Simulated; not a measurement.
# ClFGeH2: molecular dynamics

Aim: follow the molecule's vibrations and see whether its bonds hold. The start is relaxed first. Runs: 40 steps of 2.5 fs under a Langevin thermostat at 1500 K; 150 steps of 1 fs at constant energy, with velocities drawn for 100 K. SMILES of the start: [F][GeH2][Cl].

Program: an electronic-structure code. Level of theory: RKS PBE/def2-SVP. These are calculated values, not measurements.

### 1 The starting structure

Bond lengths: Ge1–F2 1.680 Å, Ge1–Cl3 2.220 Å, Ge1–H4 1.549 Å, Ge1–H5 1.549 Å. Angles: F2–Ge1–Cl3 109.5°, F2–Ge1–H4 109.5°, F2–Ge1–H5 109.5°, Cl3–Ge1–H4 109.5°, Cl3–Ge1–H5 109.5°, H4–Ge1–H5 109.5°.

Structure file:

```xyz
5

Ge    0.0000    0.0000    0.0000
F     0.0000    0.0000    1.6800
Cl    2.0935    0.0000   -0.7393
H    -0.7300    1.2648   -0.5162
H    -0.7300   -1.2648   -0.5162
```

### 2 Relaxing the start

Contents of input.yaml:

```yaml
crystal:
  periodic: [false, false, false]
  atoms:
    - { symbol: Ge, position_ang: [0.0, 0.0, 0.0] }
    - { symbol: F, position_ang: [0.0, 0.0, 1.68] }
    - { symbol: Cl, position_ang: [2.0935, 0.0, -0.7393] }
    - { symbol: H, position_ang: [-0.73, 1.2648, -0.5162] }
    - { symbol: H, position_ang: [-0.73, -1.2648, -0.5162] }
basis:
  gaussian: { orbitals: def2-SVP }
hamiltonian:
  xc: pbe
relax:
  f_tol: 0.02
  max_steps: 40
```

Started as:

```bash
> dft run input.yaml --threads 1 --pin off --max-ram 2048MiB --backend cpu --events-out ev --progress --plain --runs-dir out
```

Standard output (excerpt; [...] marks lines left out):

```text
Warning: RAYON_NUM_THREADS=1 ignored (pool sized by the plan → 1); use --threads N
[...]
Functional definition: PBE
[...]
810 factors; their error is unknown
[...]
mean field -71762.45936119 eV, -2637.2217391818 hartree, gradient 7.2e-5 eV, S^2 0.000000; 0 other end points of the search recorded, 0 dependent functions left out
[...]
reference -71762.45938924 eV, -2637.2217402126 hartree; 30, 30 occupied and 44, 44 virtual orbitals, 810 factors
relax step   1: F+E_penalty+E_count = -71762.45936119 eV  Δ(F+E_penalty+E_count) = +0.000e0 eV  max|allowed force component| = 2.885e0 eV/Å  Δτ_max = 0.0000 Å  (25 SCF iters, accepted)
[...]
relax step   4: F+E_penalty+E_count = -71762.59235004 eV  Δ(F+E_penalty+E_count) = -1.416e-3 eV  max|allowed force component| = 3.471e-2 eV/Å  Δτ_max = 0.0077 Å  (26 SCF iters, accepted)
[...]
relax step   5: F+E_penalty+E_count = -71762.59246699 eV  Δ(F+E_penalty+E_count) = -1.170e-4 eV  max|allowed force component| = 1.484e-2 eV/Å  Δτ_max = 0.0047 Å  (26 SCF iters, accepted)
810 factors; their error is unknown
mean field -71762.59246699 eV, -2637.2266307298 hartree, gradient 2.4e-5 eV, S^2 0.000000; 1 other end points of the search recorded, 0 dependent functions left out
[...]
reference -71762.59249450 eV, -2637.2266317407 hartree; 30, 30 occupied and 44, 44 virtual orbitals, 810 factors
Total energy: -71762.59249450 eV, -2637.2266317407 hartree
Atom 0 at    -0.022756    -0.000000    -0.058741 Å, force     0.013859     0.000000     0.014835 eV/Å
Atom 1 at     0.004772     0.000000     1.694145 Å, force    -0.003192     0.000000    -0.004756 eV/Å
Atom 2 at     2.035417     0.000000    -0.725533 Å, force    -0.004207     0.000000    -0.002401 eV/Å
Atom 3 at    -0.691967     1.319374    -0.500785 Å, force    -0.003230     0.003584    -0.003839 eV/Å
Atom 4 at    -0.691967    -1.319374    -0.500785 Å, force    -0.003230    -0.003584    -0.003839 eV/Å
Dipole moment:    -0.325371    -0.000000    -0.295789 e Å
```

Wall time 22 s (1 thread of Intel Xeon Platinum 8175M at 2.50GHz (Skylake/Cascade Lake), shared host); peak memory 0.16 GiB.

The steps of the relaxation:

| step | energy from step 1 (eV) | largest force component (eV/Å) |
| --- | --- | --- |
| 1 | 0.0000 | 2.8846 |
| 2 | -0.0968 | 1.1820 |
| 3 | -0.1316 | 0.2419 |
| 4 | -0.1330 | 0.0347 |
| 5 | -0.1331 | 0.0148 |

Step 1 is the start.

After: Bond lengths: Ge1–F2 1.753 Å, Ge1–Cl3 2.163 Å, Ge1–H4 1.544 Å, Ge1–H5 1.544 Å. Angles: F2–Ge1–Cl3 107.1°, F2–Ge1–H4 107.0°, F2–Ge1–H5 107.0°, Cl3–Ge1–H4 108.9°, Cl3–Ge1–H5 108.9°, H4–Ge1–H5 117.4°.

### 3 Run 1

40 steps of 2.5 fs under a Langevin thermostat at 1500 K, from the relaxed start.

Contents of input.yaml:

```yaml
crystal:
  periodic: [false, false, false]
  atoms:
    - { symbol: Ge, position_ang: [-0.022756, 0.0, -0.058741] }
    - { symbol: F, position_ang: [0.004772, 0.0, 1.694145] }
    - { symbol: Cl, position_ang: [2.035417, 0.0, -0.725533] }
    - { symbol: H, position_ang: [-0.691967, 1.319374, -0.500785] }
    - { symbol: H, position_ang: [-0.691967, -1.319374, -0.500785] }
basis:
  gaussian: { orbitals: def2-SVP }
hamiltonian:
  xc: pbe
md:
  timestep: 2.5
  n_steps: 40
  ensemble: nvt_langevin
  temperature: 1500.0
  initial_velocities: maxwell_boltzmann
  seed: 333519
  friction: 0.02
```

Started as:

```bash
> dft run input.yaml --threads 1 --pin off --max-ram 2048MiB --backend cpu --events-out ev --progress --plain --runs-dir out
```

Standard output (excerpt; [...] marks lines left out):

```text
Warning: RAYON_NUM_THREADS=1 ignored (pool sized by the plan → 1); use --threads N
[...]
Functional definition: PBE
[...]
810 factors; their error is unknown
[...]
mean field -71762.59246871 eV, -2637.2266307927 hartree, gradient 6.5e-5 eV, S^2 0.000000; 0 other end points of the search recorded, 0 dependent functions left out
[...]
reference -71762.59249622 eV, -2637.2266318037 hartree; 30, 30 occupied and 44, 44 virtual orbitals, 810 factors
md step     0: t =     0.00 fs  T =  1200.0 K  F+E_penalty+E_count = -71762.59246871 eV  E_kin = 0.775560 eV  (25 SCF iters)
[...]
md step    10: t =    25.00 fs  T =  1264.2 K  F+E_penalty+E_count = -71762.06092261 eV  E_kin = 0.817077 eV  (24 SCF iters)
[...]
md step    20: t =    50.00 fs  T =  1351.9 K  F+E_penalty+E_count = -71762.04503429 eV  E_kin = 0.873740 eV  (25 SCF iters)
[...]
md step    30: t =    75.00 fs  T =  1725.7 K  F+E_penalty+E_count = -71761.98232701 eV  E_kin = 1.115305 eV  (25 SCF iters)
[...]
md step    39: t =    97.50 fs  T =  1516.0 K  F+E_penalty+E_count = -71761.99011802 eV  E_kin = 0.979808 eV  (26 SCF iters)
[...]
md step    40: t =   100.00 fs  T =  1164.8 K  F+E_penalty+E_count = -71762.00120167 eV  E_kin = 0.752797 eV  (26 SCF iters)
Total energy: -71762.00122848 eV, -2637.2049031152 hartree
Atom 0 at     0.196799    -0.132354    -0.102649 Å, force    -0.407971    -0.181418     1.161638 eV/Å
Atom 1 at     0.500003    -0.339720     1.645500 Å, force     0.911091    -0.208205    -0.327513 eV/Å
Atom 2 at     1.559636    -0.416890    -1.795349 Å, force     0.157735     0.304949     0.510380 eV/Å
Atom 3 at    -0.241953     1.324089     0.202881 Å, force    -0.116643     0.037238    -0.921205 eV/Å
Atom 4 at    -0.620898    -1.420521    -0.206442 Å, force    -0.544211     0.047437    -0.423300 eV/Å
Dipole moment:    -0.240950     0.119027    -0.219693 e Å
```

Wall time 96 s (1 thread of Intel Xeon Platinum 8175M at 2.50GHz (Skylake/Cascade Lake), shared host); peak memory 0.13 GiB.

### 4 What the atoms did

The trajectory, every 3 steps (energies from step 0):

| time (fs) | T (K) | potential energy change (meV/atom) |
| --- | --- | --- |
| 0.0 | 1200 | 0.0 |
| 7.5 | 831 | 21.1 |
| 15.0 | 606 | 65.5 |
| 22.5 | 1250 | 85.7 |
| 30.0 | 1559 | 62.1 |
| 37.5 | 2175 | 44.6 |
| 45.0 | 1297 | 115.0 |
| 52.5 | 1387 | 105.6 |
| 60.0 | 2016 | 152.4 |
| 67.5 | 1652 | 188.6 |
| 75.0 | 1726 | 122.0 |
| 82.5 | 1191 | 180.9 |
| 90.0 | 1063 | 193.3 |
| 97.5 | 1516 | 120.5 |
| 100.0 | 1165 | 118.3 |

time (fs), T (K) and a bar:
```
      0.0       1200 #########
      5.0        845 ###
      7.5        831 ###
     12.5        686 
     17.5        828 ###
     22.5       1250 ##########
     25.0       1264 ###########
     30.0       1559 ################
     35.0       2174 ###########################
     40.0       2044 #########################
     42.5       1278 ###########
     47.5       1321 ############
     52.5       1387 #############
     57.5       2322 ##############################
     60.0       2016 ########################
     65.0       2190 ############################
     70.0       2177 ###########################
     75.0       1726 ###################
     77.5       2146 ###########################
     82.5       1191 #########
     87.5       1444 ##############
     92.5       1308 ###########
     95.0       1663 ##################
    100.0       1165 #########
```

### 5 Positions and forces

Extended XYZ, with forces in eV/Å:

```xyz
5
time_fs=12.5 T=686 dE=0.3096
Ge    0.025   -0.012   -0.037   -3.063    0.248   -0.468
F     0.114    0.016    1.688   -0.001    0.063    0.767
Cl    1.910   -0.050   -0.793    2.829    0.115   -0.994
H    -0.693    1.380   -0.524    0.384   -1.148    0.427
H    -0.540   -1.437   -0.465   -0.149    0.721    0.268
5
time_fs=25.0 T=1264 dE=0.5315
Ge    0.042   -0.051   -0.041   -2.693   -1.272    1.308
F     0.259    0.053    1.690    0.255   -0.082    0.481
Cl    1.909   -0.071   -0.889    2.102    0.480   -1.123
H    -0.923    1.236   -0.106    0.530   -0.781   -0.696
H    -0.351   -1.663   -0.268   -0.195    1.655    0.030
5
time_fs=37.5 T=2175 dE=0.2231
Ge   -0.003   -0.076   -0.026    1.639    2.199    1.538
F     0.443    0.063    1.750   -0.623   -0.289   -1.809
Cl    1.896   -0.121   -1.093   -0.203   -0.029    0.148
H    -0.742    1.227   -0.448    0.116   -0.062    0.231
H    -0.732   -1.276   -0.372   -0.928   -1.819   -0.108
5
time_fs=50.0 T=1352 dE=0.5474
Ge   -0.044   -0.103   -0.007    2.584   -0.865    0.020
F     0.539    0.044    1.679   -0.696   -0.403   -0.982
Cl    1.843   -0.233   -1.272   -0.900   -0.348    0.774
H    -0.437    1.160   -0.550   -0.900    2.406   -0.325
H    -1.064   -1.136   -0.464   -0.087   -0.790    0.513
5
time_fs=62.5 T=2057 dE=0.6390
Ge   -0.052   -0.144   -0.058    1.193    1.226    0.684
F     0.520   -0.053    1.629    0.021   -0.529   -0.440
Cl    1.736   -0.318   -1.451   -1.066   -0.128    0.736
H    -0.282    1.525   -0.032   -0.501   -1.729   -0.633
H    -0.918   -1.523   -0.048    0.353    1.159   -0.347
5
time_fs=75.0 T=1726 dE=0.6101
Ge   -0.015   -0.140   -0.109   -0.532    1.112    0.422
F     0.544   -0.198    1.629   -0.288   -0.023   -1.682
Cl    1.604   -0.353   -1.635   -0.551    0.068    0.832
H    -0.625    1.542   -0.295    0.689   -2.340    0.234
H    -0.977   -1.467   -0.307    0.683    1.183    0.194
5
time_fs=87.5 T=1444 dE=0.9272
Ge    0.107   -0.129   -0.097   -2.044    0.213   -1.019
F     0.500   -0.331    1.692   -0.158    0.345   -2.183
Cl    1.552   -0.376   -1.756    0.249    0.104    0.883
H    -0.722    1.265   -0.638    1.177   -0.925    1.245
H    -0.976   -1.213   -0.671    0.777    0.263    1.074
5
time_fs=100.0 T=1165 dE=0.5913
Ge    0.197   -0.132   -0.103   -0.408   -0.181    1.162
F     0.500   -0.340    1.645    0.911   -0.208   -0.328
Cl    1.560   -0.417   -1.795    0.158    0.305    0.510
H    -0.242    1.324    0.203   -0.117    0.037   -0.921
H    -0.621   -1.421   -0.206   -0.544    0.047   -0.423
```

On run 1: Against a set 1500 K the second half averages 1724 K with a spread of 394 K. A step of 2.5 fs is long for atoms as light as 1 u, and this run prints no conserved energy by which to check it. The bonds all hold.

### 6 Run 2

150 steps of 1 fs at constant energy, with velocities drawn for 100 K, starting from the last frame of an earlier run, with new velocities. H is given a mass of 3.016 u.

Contents of input.yaml:

```yaml
crystal:
  periodic: [false, false, false]
  atoms:
    - { symbol: Ge, position_ang: [0.196799, -0.132354, -0.102649] }
    - { symbol: F, position_ang: [0.500003, -0.33972, 1.6455] }
    - { symbol: Cl, position_ang: [1.559636, -0.41689, -1.795349] }
    - { symbol: H, position_ang: [-0.241953, 1.324089, 0.202881] }
    - { symbol: H, position_ang: [-0.620898, -1.420521, -0.206442] }
basis:
  gaussian: { orbitals: def2-SVP }
hamiltonian:
  xc: pbe
md:
  timestep: 1.0
  n_steps: 150
  ensemble: nve
  temperature: 100.0
  initial_velocities: maxwell_boltzmann
  seed: 553407
  masses: [{ species: H, mass: 3.016 }]
```

Started as:

```bash
> dft run input.yaml --threads 1 --pin off --max-ram 2048MiB --backend cpu --events-out ev --progress --plain --runs-dir out
```

Standard output (excerpt; [...] marks lines left out):

```text
Warning: RAYON_NUM_THREADS=1 ignored (pool sized by the plan → 1); use --threads N
[...]
Functional definition: PBE
[...]
810 factors; their error is unknown
[...]
mean field -71762.00119932 eV, -2637.2049020435 hartree, gradient 7.3e-5 eV, S^2 0.000000; 0 other end points of the search recorded, 0 dependent functions left out
[...]
reference -71762.00122651 eV, -2637.2049030428 hartree; 30, 30 occupied and 44, 44 virtual orbitals, 810 factors
md step     0: t =     0.00 fs  T =   100.0 K  F+E_penalty+E_count = -71762.00119932 eV  E_kin = 0.038778 eV  conserved = -71761.96242132 eV  (24 SCF iters)
[...]
md step    19: t =    19.00 fs  T =   848.3 K  F+E_penalty+E_count = -71762.29171828 eV  E_kin = 0.328944 eV  conserved = -71761.96277389 eV  (25 SCF iters)
[...]
md step    38: t =    38.00 fs  T =   978.2 K  F+E_penalty+E_count = -71762.34201008 eV  E_kin = 0.379335 eV  conserved = -71761.96267548 eV  (24 SCF iters)
[...]
md step    57: t =    57.00 fs  T =  1189.0 K  F+E_penalty+E_count = -71762.42387772 eV  E_kin = 0.461079 eV  conserved = -71761.96279915 eV  (24 SCF iters)
[...]
md step    74: t =    74.00 fs  T =   686.0 K  F+E_penalty+E_count = -71762.22864252 eV  E_kin = 0.266004 eV  conserved = -71761.96263840 eV  (24 SCF iters)
md step    75: t =    75.00 fs  T =   697.9 K  F+E_penalty+E_count = -71762.23330770 eV  E_kin = 0.270648 eV  conserved = -71761.96265933 eV  (24 SCF iters)
```

### 7 More of the same log: dynamics from the last frame of an earlier run

Output, continued (excerpt; [...] marks lines left out):

```text
md step    76: t =    76.00 fs  T =   711.0 K  F+E_penalty+E_count = -71762.23839491 eV  E_kin = 0.275714 eV  conserved = -71761.96268113 eV  (24 SCF iters)
[...]
md step    94: t =    94.00 fs  T =   357.4 K  F+E_penalty+E_count = -71762.10117730 eV  E_kin = 0.138610 eV  conserved = -71761.96256704 eV  (25 SCF iters)
[...]
md step   112: t =   112.00 fs  T =   853.2 K  F+E_penalty+E_count = -71762.29350685 eV  E_kin = 0.330859 eV  conserved = -71761.96264809 eV  (24 SCF iters)
[...]
md step   130: t =   130.00 fs  T =  1314.2 K  F+E_penalty+E_count = -71762.47235944 eV  E_kin = 0.509623 eV  conserved = -71761.96273655 eV  (24 SCF iters)
[...]
md step   148: t =   148.00 fs  T =   960.9 K  F+E_penalty+E_count = -71762.33532087 eV  E_kin = 0.372610 eV  conserved = -71761.96271070 eV  (24 SCF iters)
[...]
md step   149: t =   149.00 fs  T =   971.3 K  F+E_penalty+E_count = -71762.33938532 eV  E_kin = 0.376632 eV  conserved = -71761.96275314 eV  (24 SCF iters)
[...]
md step   150: t =   150.00 fs  T =   978.6 K  F+E_penalty+E_count = -71762.34225865 eV  E_kin = 0.379467 eV  conserved = -71761.96279178 eV  (25 SCF iters)
Total energy: -71762.34228594 eV, -2637.2174367456 hartree
Atom 0 at     0.158362    -0.169939    -0.110125 Å, force    -0.619702     0.394619     0.987017 eV/Å
Atom 1 at     0.657459    -0.311241     1.591806 Å, force     0.455331    -0.329073    -0.587749 eV/Å
Atom 2 at     1.577902    -0.378556    -1.732557 Å, force     0.118407    -0.420694     0.230846 eV/Å
Atom 3 at    -0.089033     1.338202    -0.122995 Å, force    -0.318541     0.271424    -0.215644 eV/Å
Atom 4 at    -1.054728    -1.159496    -0.100364 Å, force     0.364505     0.083724    -0.414470 eV/Å
Dipole moment:    -0.286198     0.008885    -0.205090 e Å
```

It took 5.6 min on 1 thread of Intel Xeon Platinum 8175M at 2.50GHz (Skylake/Cascade Lake), shared host; peak memory 0.14 GiB.

### 8 The trajectory

One step in 6; energies are changes from step 0:

| time (fs) | T (K) | potential energy change (meV/atom) | total energy change (meV/atom) |
| --- | --- | --- | --- |
| 0.0 | 100 | 0.0 | 0.00 |
| 6.0 | 407 | -23.8 | -0.04 |
| 12.0 | 781 | -52.9 | -0.10 |
| 18.0 | 858 | -58.9 | -0.08 |
| 24.0 | 763 | -51.5 | -0.06 |
| 30.0 | 674 | -44.5 | -0.01 |
| 36.0 | 857 | -58.7 | -0.03 |
| 42.0 | 1212 | -86.4 | -0.08 |
| 48.0 | 1397 | -100.7 | -0.09 |
| 54.0 | 1327 | -95.3 | -0.10 |
| 60.0 | 1015 | -71.0 | -0.05 |
| 66.0 | 730 | -48.8 | -0.02 |
| 72.0 | 669 | -44.1 | -0.04 |
| 78.0 | 737 | -49.5 | -0.06 |
| 84.0 | 744 | -50.0 | -0.08 |
| 90.0 | 552 | -35.1 | -0.06 |
| 96.0 | 276 | -13.7 | -0.01 |
| 102.0 | 224 | -9.6 | 0.00 |
| 108.0 | 521 | -32.7 | -0.02 |
| 114.0 | 1029 | -72.1 | -0.06 |
| 120.0 | 1421 | -102.5 | -0.10 |
| 126.0 | 1453 | -105.0 | -0.09 |
| 132.0 | 1225 | -87.3 | -0.05 |
| 138.0 | 987 | -68.8 | -0.02 |
| 144.0 | 921 | -63.7 | -0.03 |
| 150.0 | 979 | -68.2 | -0.07 |

time (fs), T (K) and a bar:
```
      0.0        100 
      7.0        479 ########
     13.0        816 ################
     20.0        835 ################
     26.0        722 ##############
     33.0        720 #############
     39.0       1041 ####################
     46.0       1362 ###########################
     52.0       1382 ############################
     59.0       1074 #####################
     65.0        763 ##############
     72.0        669 ############
     78.0        737 ##############
     85.0        727 ##############
     91.0        504 #########
     98.0        222 ###
    104.0        287 ####
    111.0        765 ##############
    117.0       1262 #########################
    124.0       1482 ##############################
    130.0       1314 ##########################
    137.0       1018 ####################
    143.0        918 ##################
    150.0        979 ###################
```

Maxima of the velocity power spectrum (cm⁻¹, relative height; resolution about 440 cm⁻¹): 280 (100).

### 9 Positions and forces

Positions (Å) and forces (eV/Å):

```xyz
5
time_fs=19.0 T=848 dE=-0.2905
Ge    0.184   -0.131   -0.073   -1.124   -0.412   -1.215
F     0.578   -0.371    1.626    0.463    0.119   -0.402
Cl    1.574   -0.414   -1.784    0.097    0.150    0.879
H    -0.395    1.313   -0.286    0.307   -0.244    0.332
H    -0.827   -1.292   -0.439    0.257    0.386    0.405
5
time_fs=38.0 T=978 dE=-0.3408
Ge    0.134   -0.140   -0.087   -0.344   -0.058   -1.169
F     0.745   -0.386    1.538    0.045    0.138   -0.283
Cl    1.599   -0.399   -1.694    0.133   -0.305    0.457
H    -0.307    1.263   -0.512   -0.009    0.546    0.667
H    -1.055   -1.088   -0.381    0.173   -0.321    0.328
5
time_fs=56.0 T=1241 dE=-0.4430
Ge    0.069   -0.141   -0.143    0.664    1.062    1.515
F     0.911   -0.382    1.404   -0.268   -0.109   -0.330
Cl    1.634   -0.408   -1.571    0.079   -0.305   -0.521
H    -0.176    1.410   -0.086   -0.293   -0.445   -0.258
H    -1.084   -1.139   -0.059   -0.182   -0.202   -0.407
5
time_fs=75.0 T=698 dE=-0.2321
Ge    0.020   -0.114   -0.148    0.402   -0.039    1.022
F     1.051   -0.398    1.232   -0.176   -0.215    0.882
Cl    1.675   -0.444   -1.487   -0.295    0.099   -0.884
H    -0.361    1.372    0.165   -0.177   -0.228   -0.640
H    -1.080   -1.238   -0.095    0.246    0.383   -0.380
5
time_fs=94.0 T=357 dE=-0.1000
Ge    0.004   -0.087   -0.111    1.216   -1.129   -0.943
F     1.136   -0.441    1.196   -1.087    0.314    0.728
Cl    1.688   -0.469   -1.483   -0.556    0.463   -0.516
H    -0.712    1.268   -0.156    0.319    0.429    0.265
H    -1.027   -1.192   -0.489    0.110   -0.076    0.465
5
time_fs=112.0 T=853 dE=-0.2923
Ge    0.035   -0.095   -0.109    0.923   -0.440   -0.831
F     1.056   -0.438    1.285   -0.809    0.378    0.346
Cl    1.655   -0.456   -1.527   -0.205    0.364   -0.306
H    -0.655    1.295   -0.273    0.402   -0.012    0.404
H    -0.927   -1.229   -0.463   -0.311   -0.290    0.387
5
time_fs=131.0 T=1270 dE=-0.4540
Ge    0.099   -0.134   -0.137   -0.401    0.206    1.411
F     0.842   -0.375    1.442    0.239   -0.002   -0.014
Cl    1.603   -0.411   -1.609    0.358   -0.155   -0.538
H    -0.252    1.393   -0.047   -0.205   -0.434   -0.348
H    -0.936   -1.303   -0.052    0.010    0.386   -0.511
5
time_fs=150.0 T=979 dE=-0.3411
Ge    0.158   -0.170   -0.110   -0.620    0.395    0.987
F     0.657   -0.311    1.592    0.455   -0.329   -0.588
Cl    1.578   -0.379   -1.733    0.118   -0.421    0.231
H    -0.089    1.338   -0.123   -0.319    0.271   -0.216
H    -1.055   -1.159   -0.100    0.364    0.084   -0.414
```

Reading of run 2. The temperature starts at 100 K and averages 846 K in the second half, where it ranges from 203 to 1483 K; the start was no minimum (force components up to 1.2 eV/Å), and the potential energy that it sheds (58 meV/atom) turns into motion, which in so few atoms is no thermal temperature. The total energy strays from its start by at most 0.10 meV/atom, 0.2 % of the mean kinetic energy, which is good for a step of 1 fs. The bonds all hold.

### 10 Summary of results

| quantity | value |
| --- | --- |
| relaxation of the start | 4 moves, 0.133 eV lower |
| run 1: length | 40 steps of 2.5 fs |
| run 1: temperature, first and last step | 1200 and 1165 K |
| run 1: temperature, second half | mean 1724 K, from 1063 to 2322 K |
| run 1: potential energy, second half | +122 meV/atom from this run's first step |
| run 1: bonds formed or broken | 0 |
| run 2: length | 150 steps of 1 fs |
| run 2: temperature, first and last step | 100 and 979 K |
| run 2: temperature, second half | mean 846 K, from 203 to 1483 K |
| run 2: potential energy, second half | -58 meV/atom from this run's first step |
| run 2: largest change of the total energy | 0.10 meV/atom |
| run 2: bonds formed or broken | 0 |

**Reading.** Mean temperatures of the second halves: 1724 K, 846 K. No bond formed or broke in any run. 150 fs on 5 atoms is far too short and small for converged averages.
